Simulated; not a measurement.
# Rg in [Rn] 5f14 6d10 7s0.75 7p0.25: an all-electron calculation

Aim: the levels, the sizes of the orbitals and the parts of the energy of neutral roentgenium.

Program: a radial shooting solver on a logarithmic mesh, Libxc functionals. Level of theory: Dirac Kohn-Sham, LDA (Slater exchange, Perdew-Wang correlation), spin-unpolarised, spherical densities, finite nucleus; open shells fill j = l - 1/2 first. These are calculated values, not measurements, unless marked.

## (1) The atom as given

* element: roentgenium (Z = 111)
* charge: 0
* electrons: 111
* configuration: [Rn] 5f14 6d10 7s0.75 7p0.25
* nuclear rms radius: 6.0522 fm

In the logs a row gives level, spin channel, occupation and eigenvalue; Etot, Ekin, Encl (electron-nucleus), Eh (Hartree) and Exc are energies, all in hartree; err is the last residual, it the number of iterations.

## (2) The run

Settings of this run:

```text
Z 111
configuration [Rn] 5f14 6d10 7s0.75 7p0.25
relativity Dirac
functional lda,pw
spin unpolarised
j_filling energy
nucleus finite rms 6.0522 fm
c 137.035999084
```

Command:

```
$ python run_ks.py task.json out
```

This one command runs every case of the session in turn.

The program printed:

```text
1s1/2   1   2.0000       -6856.69828192
2s1/2   1   2.0000       -1386.55002159
2p1/2   1   2.0000       -1351.63750013
2p3/2   1   4.0000        -973.57704225
3s1/2   1   2.0000        -370.17865620
3p1/2   1   2.0000        -352.81921539
3p3/2   1   4.0000        -261.65230137
3d3/2   1   4.0000        -234.01588827
3d5/2   1   6.0000        -218.23697478
4s1/2   1   2.0000        -104.84864709
4p1/2   1   2.0000         -96.32833789
4p3/2   1   4.0000         -70.45919707
4d3/2   1   4.0000         -57.07513432
4d5/2   1   6.0000         -52.85316713
4f5/2   1   6.0000         -35.26137716
4f7/2   1   8.0000         -34.02413562
5s1/2   1   2.0000         -26.73333305
5p1/2   1   2.0000         -22.93249659
5p3/2   1   4.0000         -15.55585794
5d3/2   1   4.0000          -9.99328766
5d5/2   1   6.0000          -8.94388306
5f5/2   1   6.0000          -2.42602689
5f7/2   1   8.0000          -2.21149713
6s1/2   1   2.0000          -4.61356798
6p1/2   1   2.0000          -3.26878893
6p3/2   1   4.0000          -1.79215337
6d3/2   1   4.0000          -0.32095410
6d5/2   1   6.0000          -0.21947816
7s1/2   1   0.7500          -0.32725149
7p1/2   1   0.2500          -0.10232870
7p3/2   1   0.0000          -0.02999308
Etot -46175.1303811746
Ekin 65191.63442194053
Encl -127244.75263758839
Eh 16545.937967387054
Exc -667.9501329137954
err 3.3751775795377685e-09
it 15
```

Residual by iteration: 2.6e+01, 1.5e+01, 2.4e+00, 2.3e-01, 5.8e-02, 8.8e-03, 8.4e-03, 7.4e-04, 4.3e-04, 3.2e-05, 8.8e-06, 1.0e-07, 6.8e-08, 3.4e-09, 3.4e-09.

## (3) Radial structure

From the orbitals of this run (lengths in bohr):

```
level  occupation  energy (eV)      <r>  outermost maximum (interpolated)  90 % within  nodes
1s1/2           2      -186580  0.01000                           0.00542       0.0190      0
2s1/2           2       -37730  0.04102                            0.0353       0.0663      1
2p1/2           2       -36780  0.03188                            0.0231       0.0559      0
2p3/2           4       -26492  0.04509                            0.0350       0.0735      0
3s1/2           2     -10073.1   0.1086                             0.101        0.162      2
3p1/2           2      -9600.7   0.1004                            0.0923        0.154      1
3p3/2           4      -7119.9   0.1239                             0.115        0.186      1
3d3/2           4      -6367.9   0.1056                            0.0871        0.165      0
3d5/2           6      -5938.5   0.1121                            0.0928        0.173      0
4s1/2           2      -2853.1   0.2331                             0.225        0.335      3
4p1/2           2      -2621.2   0.2285                             0.219        0.332      2
4p3/2           4      -1917.3   0.2717                             0.261        0.392      2
4d3/2           4      -1553.1   0.2631                             0.247        0.389      1
4d5/2           6      -1438.2   0.2747                             0.258        0.404      1
4f5/2           6      -959.51   0.2540                             0.211        0.387      0
4f7/2           8      -925.84   0.2594                             0.215        0.394      0
5s1/2           2      -727.45   0.4619                             0.448        0.651      4
5p1/2           2      -624.03   0.4695                             0.452        0.666      3
5p3/2           4      -423.30   0.5553                             0.532        0.787      3
5d3/2           4      -271.93   0.5888                             0.551        0.849      2
5d5/2           6      -243.38   0.6148                             0.574        0.887      2
6s1/2           2      -125.54   0.9540                             0.894         1.34      5
6p1/2           2      -88.948    1.022                             0.940         1.45      4
5f5/2           6      -66.016   0.7235                             0.621         1.09      1
5f7/2           8      -60.178   0.7414                             0.634         1.12      1
6p3/2           4      -48.767    1.265                              1.14         1.81      4
7s1/2        0.75       -8.905    2.564                              2.16         3.79      6
6d3/2           4       -8.734    1.756                              1.39         2.69      3
6d5/2           6       -5.972    1.936                              1.49         3.02      3
7p1/2        0.25       -2.785    3.453                              2.68         5.34      5
7p3/2           0       -0.816    5.199                              3.85         8.27      5
```

Radial density 4πr²ρ:

```csv
r (bohr),4πr²ρ (e/bohr)
0.000631,42.83
0.00104,72.71
0.00173,114.8
0.00289,163.6
0.00478,197.1
0.00791,191.4
0.0131,167.4
0.0217,197.9
0.0359,219.6
0.0594,188.1
0.0990,223.5
0.164,158.5
0.271,143.7
0.449,72.27
0.744,46.18
1.23,17.92
2.04,5.721
3.40,0.9367
5.63,0.05192
```

Radial Coulomb (F) and exchange (G) integrals, eV:

```csv
integral,shells,value
F0,"7p1/2, 7p1/2",7.161
F2,"7p1/2, 7p1/2",3.734
F0,"7p1/2, 6d5/2",8.672
F2,"7p1/2, 6d5/2",3.478
G1,"7p1/2, 6d5/2",2.997
G3,"7p1/2, 6d5/2",1.961
F0,"7p1/2, 6d3/2",8.827
F2,"7p1/2, 6d3/2",3.278
G1,"7p1/2, 6d3/2",2.403
G3,"7p1/2, 6d3/2",1.631
```

X-ray form factor f at sin θ/λ (1/Å): 0.05: 109.58, 0.15: 100.78, 0.25: 89.97, 0.4: 75.93, 0.6: 61.88, 1: 44.22, 1.5: 32.43.

## (4) Summary of results

```
                        quantity                   value
                    total energy     -46175.1304 hartree
exchange-correlation share of it                  1.45 %
                            −T/E                  1.4118
          highest occupied level        7p1/2, -2.785 eV
    most extended occupied level  7p1/2, <r> = 3.45 bohr
 radius at density 0.001 e/bohr³               4.42 bohr
    maxima of the radial density                       5
```

The radial density shows 5 maxima for 7 occupied principal shells; where shells overlap, one shows as a shoulder or not at all. Relativity lifts −T/E to 1.412. No measured value stands beside this run: past hassium the ground configuration itself is only predicted.

Run time: the run behind this needed 0.19 s of wall time on one thread (processor not recorded).
